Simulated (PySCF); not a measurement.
**[Nd(COT)2]−: forces at shaken geometries**

How stiff is [Nd(COT)2]−? Its atoms are displaced at random by several amounts. The species was built from a template and needn't be a known compound.

Program: PySCF 2.14.0. Level of theory: r2SCAN, Nd lcecp-1-SVP with ECP49, C def2-SVP, H def2-SVP; scalar-relativistic core potentials, no spin–orbit coupling. These are calculated values, not measurements.

4 further runs of the same task are left out: 2 for a known fault of the program, 2 that didn't finish. Runs told in other sessions of the task aren't counted.

## 1. Starting geometry

33 atoms, charge -1, spin multiplicity 1.

Bond lengths: Nd1–C2 2.756 Å, Nd1–C3 2.756 Å, Nd1–C4 2.756 Å, Nd1–C5 2.756 Å, Nd1–C6 2.756 Å, Nd1–C7 2.756 Å, Nd1–C8 2.756 Å, Nd1–C9 2.756 Å, Nd1–C18 2.756 Å, Nd1–C19 2.756 Å, Nd1–C20 2.756 Å, Nd1–C21 2.756 Å, Nd1–C22 2.756 Å, Nd1–C23 2.756 Å, Nd1–C24 2.756 Å, Nd1–C25 2.756 Å, C2–C3 1.418 Å, C2–C9 1.418 Å and more. Angles: C2–Nd1–C3 29.8°, C2–Nd1–C4 56.8°, C2–Nd1–C5 76.8°, C2–Nd1–C6 84.5°, C2–Nd1–C7 76.8°, C2–Nd1–C8 56.8°, C2–Nd1–C9 29.8°, C2–Nd1–C18 99.0°, C2–Nd1–C19 115.6°, C2–Nd1–C20 140.8°, C2–Nd1–C21 170.0°, C2–Nd1–C22 159.9°, C2–Nd1–C23 131.6°, C2–Nd1–C24 108.7°, C2–Nd1–C25 96.4°, C3–Nd1–C4 29.8°, C3–Nd1–C5 56.8°, C3–Nd1–C6 76.8° and more.

Geometry (Å):

```xyz
33

Nd    0.0000    0.0000    0.0000
C     1.7896    0.4811    2.0404
C     0.9252    1.6056    2.0404
C    -0.4811    1.7896    2.0404
C    -1.6056    0.9252    2.0404
C    -1.7896   -0.4811    2.0404
C    -0.9252   -1.6056    2.0404
C     0.4811   -1.7896    2.0404
C     1.6056   -0.9252    2.0404
H     2.8447    0.7648    1.9494
H     1.4708    2.5523    1.9494
H    -0.7648    2.8447    1.9494
H    -2.5523    1.4708    1.9494
H    -2.8447   -0.7648    1.9494
H    -1.4708   -2.5523    1.9494
H     0.7648   -2.8447    1.9494
H     2.5523   -1.4708    1.9494
C     1.7896   -0.4811   -2.0404
C     0.9252   -1.6056   -2.0404
C    -0.4811   -1.7896   -2.0404
C    -1.6056   -0.9252   -2.0404
C    -1.7896    0.4811   -2.0404
C    -0.9252    1.6056   -2.0404
C     0.4811    1.7896   -2.0404
C     1.6056    0.9252   -2.0404
H     2.8447   -0.7648   -1.9494
H     1.4708   -2.5523   -1.9494
H    -0.7648   -2.8447   -1.9494
H    -2.5523   -1.4708   -1.9494
H    -2.8447    0.7648   -1.9494
H    -1.4708    2.5523   -1.9494
H     0.7648    2.8447   -1.9494
H     2.5523    1.4708   -1.9494
```

Formal oxidation states: Nd +3. Ligands: COT is cyclooctatetraene. Each metal's 3 4f electrons lie in its core potential, so multiplicities, spins and levels count the valence alone. An earlier session relaxed this geometry at r2SCAN, Nd lcecp-1-SVP with ECP49, C def2-SVP, H def2-SVP (singlet, point group D8).

Its energy there is -652.562923 Eh.

## 2. Atoms moved at random, σ = 0.06 Å

The input, run.py (the lines that set the calculation):

```python
mol = gto.M(atom='''
Nd    -0.03907    -0.01518     0.06966
C      1.80336     0.31451     2.01527
C      0.92935     1.64849     2.01476
C     -0.60801     1.92627     2.00950
C     -1.58575     0.88572     2.04898
C     -1.76079    -0.50012     1.99014
C     -0.84209    -1.64559     2.05030
C      0.47097    -1.82591     2.04755
C      1.56958    -1.00082     1.88433
H      2.89712     0.87514     1.92761
H      1.52980     2.56569     1.94519
H     -0.76979     2.86334     2.02944
H     -2.56892     1.55665     1.88104
H     -2.75960    -0.69062     1.80651
H     -1.45550    -2.50905     1.86818
H      0.70211    -2.89215     1.98116
H      2.60513    -1.46962     1.95225
C      1.73274    -0.43948    -1.93537
C      0.92838    -1.58467    -2.09581
C     -0.57612    -1.86083    -2.08134
C     -1.62360    -0.94227    -2.05876
C     -1.88211     0.49708    -2.06557
C     -0.98141     1.52608    -1.93330
C      0.57796     1.65677    -2.06508
C      1.61874     0.98035    -1.98147
H      2.92448    -0.79754    -1.84874
H      1.52977    -2.50915    -2.04112
H     -0.80397    -2.83199    -1.88893
H     -2.58765    -1.41145    -1.95443
H     -2.84690     0.75028    -1.98282
H     -1.40811     2.55616    -1.85123
H      0.73638     2.88057    -1.85322
H      2.54350     1.44335    -1.88466''',
    basis={'Nd': 'lcecp-1-SVP', 'C': 'def2-SVP', 'H': 'def2-SVP'},
    ecp={'Nd': 'lcecp-1-SVP'},
    charge=-1, spin=0)
mf = dft.RKS(mol, xc='R2SCAN')
mf.grids.atom_grid = (50, 194)  # f atoms: unpruned, at least (60, 302)
mf = mf.density_fit()  # fitting sets: Nd AutoAux, C def2-universal-JKFIT, H def2-universal-JKFIT
mf.conv_tol = 1e-08; mf.max_cycle = 55
mf.kernel(dm0)  # dm0: the density of the relaxed state
```

Started as:

```
$ OMP_NUM_THREADS=8 python run.py
```

The program printed:

```text
init E= -652.31335526512
  HOMO = -0.0705526248978163  LUMO = 0.00730115098329343  gap/eV = 2.11851
cycle= 1 E= -652.244004081166  delta_E= 0.0694  |g|= 0.583  |ddm|= 1.95
  HOMO = 0.0273935426649836  LUMO = 0.101544680482837  gap/eV = 2.01776
cycle= 2 E= -651.581512407662  delta_E= 0.662  |g|= 1.53  |ddm|= 3.87
  HOMO = 0.0110869172889601  LUMO = 0.0919549168961034  gap/eV = 2.20053
cycle= 3 E= -652.340292619532  delta_E= -0.759  |g|= 0.211  |ddm|= 3.02
  HOMO = 0.000761109796384218  LUMO = 0.0809672011841993  gap/eV = 2.18252
cycle= 4 E= -652.349502035083  delta_E= -0.00921  |g|= 0.108  |ddm|= 0.489
  HOMO = 0.00123920793991417  LUMO = 0.0824509273792753  gap/eV = 2.20988
cycle= 5 E= -652.352467124292  delta_E= -0.00297  |g|= 0.0435  |ddm|= 0.219
  HOMO = 0.00192994500718058  LUMO = 0.0828176570320522  gap/eV = 2.20107
cycle= 6 E= -652.352986900047  delta_E= -0.00052  |g|= 0.0139  |ddm|= 0.0868
  HOMO = 0.0019566761147285  LUMO = 0.0827391813788356  gap/eV = 2.19820
cycle= 7 E= -652.353038989511  delta_E= -5.21e-05  |g|= 0.00582  |ddm|= 0.0331
  HOMO = 0.00191460520555076  LUMO = 0.0826886755109602  gap/eV = 2.19797
cycle= 8 E= -652.353048786359  delta_E= -9.8e-06  |g|= 0.00107  |ddm|= 0.00999
  HOMO = 0.00191057761514379  LUMO = 0.0827080502930748  gap/eV = 2.19861
cycle= 9 E= -652.35304902945  delta_E= -2.43e-07  |g|= 0.000576  |ddm|= 0.00239
  HOMO = 0.00190290362856516  LUMO = 0.0826952266916177  gap/eV = 2.19847
cycle= 10 E= -652.353049134949  delta_E= -1.05e-07  |g|= 0.000148  |ddm|= 0.00122
  HOMO = 0.00190297054462363  LUMO = 0.0826964087347193  gap/eV = 2.19850
cycle= 11 E= -652.353049140718  delta_E= -5.77e-09  |g|= 5.21e-05  |ddm|= 0.00027
  HOMO = 0.00190187718317603  LUMO = 0.0826941765091185  gap/eV = 2.19847
Extra cycle  E= -652.353049138915  delta_E= 1.8e-09  |g|= 9.61e-05  |ddm|= 0.000222
converged SCF energy = -652.353049138915
```

Run time: 45 s. Hardware: 8 threads of Arm Neoverse V1, shared host.

Read off: E = -652.353049 Eh (+5.711 eV from the relaxed state), HOMO 0.05 eV, LUMO 2.25 eV, Mulliken charge on Nd1 +0.65 e, largest force component 11.440 eV/Å. The highest filled level lies above zero; it isn't the detachment energy.

```
atom       Fx       Fy  Fz (eV/Å)
 Nd1   -0.027    0.334     -1.438
  C2    0.356    9.645     -0.115
  C3   -1.753   -2.596     -0.049
  C4    6.321  -10.592      0.426
  C5   -2.244    4.776     -0.581
  C6    3.222   -0.156      0.839
  C7   -5.548    2.392     -0.289
  C8    2.572   -2.087     -0.211
  C9    3.344   -1.925      1.284
 H10   -2.323   -2.403      0.108
 H11    0.092   -0.225      0.022
 H12   -1.999    7.254     -0.071
 H13    1.267   -2.086      0.406
 H14   -2.302   -1.150     -0.277
 H15   -0.170   -0.965      0.148
 H16    0.383   -0.113     -0.065
 H17   -1.350   -0.297     -0.507
 C18    4.117   -1.489     -0.387
 C19   -2.996   -1.068      0.556
 C20    5.006    4.471     -0.331
 C21   -1.794    1.776      0.059
 C22    4.670   -3.837      0.062
 C23    3.945    2.358     -0.819
 C24  -11.440    9.901      0.900
 C25    5.682   -7.404      0.291
 H26   -3.008    1.027     -0.161
 H27   -0.361    0.107      0.062
 H28   -0.789   -3.309      0.294
 H29   -0.669   -0.699      0.018
 H30   -4.137    0.938      0.342
 H31    0.213   -0.737     -0.060
 H32   -0.191   -3.001     -0.707
 H33    1.912    1.159      0.250
```

## 3. Atoms moved at random, σ = 0.15 Å

The input, run.py (the lines that set the calculation):

```python
mol = gto.M(atom='''
Nd     0.14715     0.01326    -0.09827
C      1.70231     0.30662     2.15913
C      0.85712     1.63254     1.97602
C     -0.72159     1.84906     1.94032
C     -1.72750     0.76440     1.96752
C     -1.86991    -0.66734     2.02102
C     -0.78640    -1.65881     2.20062
C      0.41725    -1.82876     2.05536
C      1.89235    -1.01962     1.99704
H      2.80431     0.80490     1.86523
H      1.34195     2.73610     1.76773
H     -0.61776     2.86775     1.77048
H     -2.43160     1.81068     2.04813
H     -2.91480    -0.94229     2.01220
H     -1.55399    -2.38689     2.04433
H      0.72485    -2.93362     1.76256
H      2.50732    -1.40155     1.91111
C      1.84507    -0.30328    -1.93760
C      0.86500    -1.68074    -1.99151
C     -0.47221    -1.91201    -1.94410
C     -1.23532    -0.77411    -1.94506
C     -1.72484     0.45112    -2.12654
C     -1.17610     1.53330    -2.04637
C      0.72930     1.61369    -2.01665
C      1.65935     0.90571    -1.84004
H      2.61071    -0.86361    -1.94937
H      1.33552    -2.34681    -2.22207
H     -0.74760    -2.76398    -1.86414
H     -2.41605    -1.62560    -1.93774
H     -2.71833     1.01990    -2.05454
H     -1.69390     2.51082    -1.91296
H      0.78716     2.91236    -1.70507
H      2.58120     1.37679    -1.90677''',
    basis={'Nd': 'lcecp-1-SVP', 'C': 'def2-SVP', 'H': 'def2-SVP'},
    ecp={'Nd': 'lcecp-1-SVP'},
    charge=-1, spin=0)
mf = dft.RKS(mol, xc='R2SCAN')
mf.grids.atom_grid = (50, 194)  # f atoms: unpruned, at least (60, 302)
mf = mf.density_fit()  # fitting sets: Nd AutoAux, C def2-universal-JKFIT, H def2-universal-JKFIT
mf.conv_tol = 1e-08; mf.max_cycle = 55
mf.kernel(dm0)  # dm0: the density of the relaxed state
```

Started as:

```
$ OMP_NUM_THREADS=8 python run.py
```

The program printed:

```text
init E= -651.516549260029
  HOMO = -0.255659743095372  LUMO = -0.183414064490574  gap/eV = 1.96591
cycle= 1 E= -651.112802410878  delta_E= 0.404  |g|= 1.19  |ddm|= 4.38
  HOMO = 0.117566108403545  LUMO = 0.124161489889504  gap/eV = 0.17947
cycle= 2 E= -647.110311752502  delta_E=    4  |g|= 3.51  |ddm|= 15.2
  HOMO = 0.0172493340867437  LUMO = 0.0938290827305739  gap/eV = 2.08384
cycle= 3 E= -651.369431972248  delta_E= -4.26  |g|= 0.747  |ddm|= 14.5
  HOMO = -0.00291712395189769  LUMO = 0.0614522670547792  gap/eV = 1.75158
cycle= 4 E= -651.495118278829  delta_E= -0.126  |g|= 0.403  |ddm|= 1.95
  HOMO = 0.00659998067066425  LUMO = 0.0647486704452884  gap/eV = 1.58231
cycle= 5 E= -651.541382422088  delta_E= -0.0463  |g|= 0.127  |ddm|= 0.714
  HOMO = 0.00229020075665076  LUMO = 0.0662503801949939  gap/eV = 1.74045
cycle= 6 E= -651.546079669766  delta_E= -0.0047  |g|= 0.0356  |ddm|= 0.249
  HOMO = 0.00153743642208681  LUMO = 0.066858726588805  gap/eV = 1.77748
cycle= 7 E= -651.546378688166  delta_E= -0.000299  |g|= 0.0181  |ddm|= 0.0829
  HOMO = 0.00146542656766435  LUMO = 0.0665559223293037  gap/eV = 1.77120
cycle= 8 E= -651.546464051452  delta_E= -8.54e-05  |g|= 0.00732  |ddm|= 0.0355
  HOMO = 0.00125164638168052  LUMO = 0.0663109132681843  gap/eV = 1.77035
cycle= 9 E= -651.546477669278  delta_E= -1.36e-05  |g|= 0.00314  |ddm|= 0.0168
  HOMO = 0.00126604205517111  LUMO = 0.0663611771084689  gap/eV = 1.77133
cycle= 10 E= -651.546480539875  delta_E= -2.87e-06  |g|= 0.000948  |ddm|= 0.00691
  HOMO = 0.0012780239842769  LUMO = 0.066354336391278  gap/eV = 1.77082
cycle= 11 E= -651.546480763835  delta_E= -2.24e-07  |g|= 0.000413  |ddm|= 0.00219
  HOMO = 0.00127185055513657  LUMO = 0.0663477317595902  gap/eV = 1.77080
cycle= 12 E= -651.546480815861  delta_E= -5.2e-08  |g|= 0.000111  |ddm|= 0.000764
  HOMO = 0.00127280034352495  LUMO = 0.0663466647139117  gap/eV = 1.77075
cycle= 13 E= -651.546480819016  delta_E= -3.15e-09  |g|= 4.27e-05  |ddm|= 0.000217
  HOMO = 0.00127366778738569  LUMO = 0.066348023321364  gap/eV = 1.77076
Extra cycle  E= -651.546480816915  delta_E= 2.1e-09  |g|= 9.46e-05  |ddm|= 0.00022
converged SCF energy = -651.546480816915
```

It took 50 s on 8 threads of Arm Neoverse V1, shared host.

Read off: E = -651.546481 Eh (+27.659 eV from the relaxed state), HOMO 0.03 eV, LUMO 1.81 eV, Mulliken charge on Nd1 +0.66 e, largest force component 41.617 eV/Å. The highest filled level lies above zero; it isn't the detachment energy.

```
atom       Fx       Fy  Fz (eV/Å)
 Nd1   -0.804   -0.083      3.071
  C2    3.963    8.129     -2.068
  C3   -1.244   -1.671     -0.053
  C4    5.584   -6.883      0.482
  C5   -0.035    6.894     -0.014
  C6    2.092    3.767      0.768
  C7  -13.210    3.463     -0.158
  C8   15.855   -4.138     -2.137
  C9  -41.617   19.247      5.150
 H10   -1.994   -0.880      1.066
 H11   -0.237   -3.146      0.753
 H12   -2.149    2.470     -0.407
 H13   -0.881   -3.956     -0.324
 H14   -0.221   -0.763      0.073
 H15    0.614   -2.751      0.090
 H16   -0.564    1.623      0.851
 H17   34.376  -21.411     -4.741
 C18   -6.404  -13.611     -0.738
 C19   -6.428   16.033      4.053
 C20    6.172   12.438     -1.597
 C21   -8.798   -7.289     -0.199
 C22   -6.459   -4.291     -0.533
 C23   11.452   10.989      0.407
 C24  -18.111   16.577     -0.364
 C25   10.312    0.655      0.191
 H26    7.144   -3.021      0.041
 H27   10.984  -14.239     -4.086
 H28   -4.212  -11.265      0.876
 H29    1.969    2.663      0.364
 H30   -0.991   -3.125     -0.112
 H31    1.113   -0.288     -0.278
 H32    0.235   -3.753     -1.038
 H33    2.495    1.617      0.612
```

## 4. Atoms moved at random, σ = 0.06 Å

The input, run.py (the lines that set the calculation):

```python
mol = gto.M(atom='''
Nd    -0.01492     0.07278     0.04432
C      1.82379     0.55442     2.07218
C      0.89097     1.54980     2.03794
C     -0.51810     1.86775     2.08074
C     -1.64834     0.90135     2.08486
C     -1.76233    -0.55366     1.98827
C     -0.88778    -1.59185     2.01092
C      0.53481    -1.84555     2.09467
C      1.80069    -0.85951     1.98044
H      2.83724     0.86496     2.05103
H      1.53521     2.61547     2.01656
H     -0.73280     2.87018     1.92247
H     -2.61352     1.47018     1.96198
H     -2.89713    -0.77558     1.99064
H     -1.54455    -2.49843     1.97903
H      0.81184    -2.95386     1.90661
H      2.52175    -1.47921     1.93924
C      1.75724    -0.49249    -1.97876
C      0.80315    -1.72950    -2.04450
C     -0.58174    -1.88083    -2.07923
C     -1.61783    -0.90206    -1.99175
C     -1.84789     0.46659    -2.19962
C     -0.93098     1.53793    -2.08409
C      0.54938     1.82266    -2.13275
C      1.61068     1.01550    -1.96127
H      2.82279    -0.71671    -1.96346
H      1.47237    -2.63518    -1.99271
H     -0.73653    -2.81641    -1.94041
H     -2.52303    -1.49142    -2.04595
H     -2.78662     0.74155    -1.91225
H     -1.50300     2.55769    -1.92713
H      0.74076     2.81520    -1.98644
H      2.63441     1.49822    -1.92158''',
    basis={'Nd': 'lcecp-1-SVP', 'C': 'def2-SVP', 'H': 'def2-SVP'},
    ecp={'Nd': 'lcecp-1-SVP'},
    charge=-1, spin=0)
mf = dft.RKS(mol, xc='R2SCAN')
mf.grids.atom_grid = (50, 194)  # f atoms: unpruned, at least (60, 302)
mf = mf.density_fit()  # fitting sets: Nd AutoAux, C def2-universal-JKFIT, H def2-universal-JKFIT
mf.conv_tol = 1e-08; mf.max_cycle = 55
mf.kernel(dm0)  # dm0: the density of the relaxed state
```

Started as:

```
$ OMP_NUM_THREADS=8 python run.py
```

The program printed:

```text
init E= -652.242719404876
  HOMO = -0.0907289088961448  LUMO = 0.000574191636225407  gap/eV = 2.48448
cycle= 1 E= -652.346260557651  delta_E= -0.104  |g|= 0.417  |ddm|= 1.83
  HOMO = 0.0214050570043602  LUMO = 0.115773080387859  gap/eV = 2.56788
cycle= 2 E= -652.195775791494  delta_E= 0.15  |g|= 0.821  |ddm|= 1.89
  HOMO = -0.00870098501825528  LUMO = 0.0848887218165828  gap/eV = 2.54671
cycle= 3 E= -652.38976179133  delta_E= -0.194  |g|= 0.15  |ddm|= 1.31
  HOMO = -0.0142492284420571  LUMO = 0.0797774190504068  gap/eV = 2.55860
cycle= 4 E= -652.396263460125  delta_E= -0.0065  |g|= 0.0502  |ddm|= 0.315
  HOMO = -0.015018482684583  LUMO = 0.0798409946674301  gap/eV = 2.58126
cycle= 5 E= -652.396875270836  delta_E= -0.000612  |g|= 0.0241  |ddm|= 0.109
  HOMO = -0.0146533410767634  LUMO = 0.0800398953577783  gap/eV = 2.57673
cycle= 6 E= -652.397042464302  delta_E= -0.000167  |g|= 0.00664  |ddm|= 0.0454
  HOMO = -0.0146280347362421  LUMO = 0.0799230904774841  gap/eV = 2.57287
cycle= 7 E= -652.397054910983  delta_E= -1.24e-05  |g|= 0.00285  |ddm|= 0.0143
  HOMO = -0.0147090860509838  LUMO = 0.0798816757462095  gap/eV = 2.57395
cycle= 8 E= -652.397057279623  delta_E= -2.37e-06  |g|= 0.000547  |ddm|= 0.00464
  HOMO = -0.0147208302146335  LUMO = 0.0798934776938527  gap/eV = 2.57459
cycle= 9 E= -652.397057349865  delta_E= -7.02e-08  |g|= 0.000268  |ddm|= 0.00111
  HOMO = -0.0147193055718599  LUMO = 0.079884131004782  gap/eV = 2.57429
cycle= 10 E= -652.39705736721  delta_E= -1.73e-08  |g|= 0.000127  |ddm|= 0.000643
  HOMO = -0.0147187594694709  LUMO = 0.0798848695061434  gap/eV = 2.57430
cycle= 11 E= -652.397057372025  delta_E= -4.82e-09  |g|= 4.43e-05  |ddm|= 0.000275
  HOMO = -0.014719731345158  LUMO = 0.0798868198360463  gap/eV = 2.57438
Extra cycle  E= -652.397057368772  delta_E= 3.25e-09  |g|= 0.000111  |ddm|= 0.000245
converged SCF energy = -652.397057368772
```

It took 45 s on 8 threads of Arm Neoverse V1, shared host.

It gives: E = -652.397057 Eh (+4.513 eV from the relaxed state), HOMO -0.40 eV, LUMO 2.17 eV, Mulliken charge on Nd1 +0.72 e, largest force component 10.645 eV/Å. 

```
atom       Fx      Fy  Fz (eV/Å)
 Nd1    0.148  -0.424     -0.914
  C2    0.700  -3.407     -0.117
  C3    0.296   5.917      0.489
  C4    0.046  -5.492      0.082
  C5    0.828   1.553     -0.640
  C6   -3.101   4.292      0.860
  C7    1.497  -3.283      0.443
  C8    1.654   1.587     -1.259
  C9  -10.645   1.718      1.056
 H10    1.234   0.802     -0.157
 H11   -1.807  -2.463     -0.091
 H12   -0.696   2.130     -0.156
 H13    0.616  -0.751      0.152
 H14    1.807  -0.177     -0.209
 H15    1.049  -0.028     -0.142
 H16   -0.301   1.754      0.360
 H17    6.492  -3.903     -0.413
 C18   -2.262   0.261     -0.212
 C19    4.009   3.176      0.075
 C20    2.713   7.442     -0.320
 C21   -0.583  -2.199     -1.030
 C22    4.354  -0.578      0.776
 C23    0.799   3.318     -0.129
 C24   -5.051  -2.021      0.342
 C25    3.162  -4.436     -0.606
 H26    0.071  -0.574      0.194
 H27   -0.910   0.542      0.032
 H28   -2.392  -6.782      0.822
 H29   -0.985   0.038      0.412
 H30   -3.228   0.921      0.357
 H31    1.065  -1.740     -0.432
 H32    0.462   3.178      0.258
 H33   -1.045  -0.373      0.119
```

## 5. The displacements side by side

| σ (Å) | energy rise (eV) | harmonic estimate −½ F·u (eV) | largest force component (eV/Å) |
| --- | --- | --- | --- |
| 0.06 | 5.711 | 5.646 | 11.44 |
| 0.15 | 27.659 | 28.300 | 41.62 |
| 0.06 | 4.513 | 4.343 | 10.64 |

Every displacement raises the energy. For a harmonic well the rise equals −½ F·u; the two differ by at most 4 % here (a move with σ = 0.06 Å), from anharmonicity, the grid and the small forces left at the relaxed point. The largest moves cost over 1 eV, far outside the harmonic range, so agreement there can come from errors that cancel between squeezed and stretched bonds. These are double-zeta-type bases without diffuse functions. Spin–orbit coupling is left out. The core potential fixes the 4f count, so no charge can pass from the ligands into that shell.
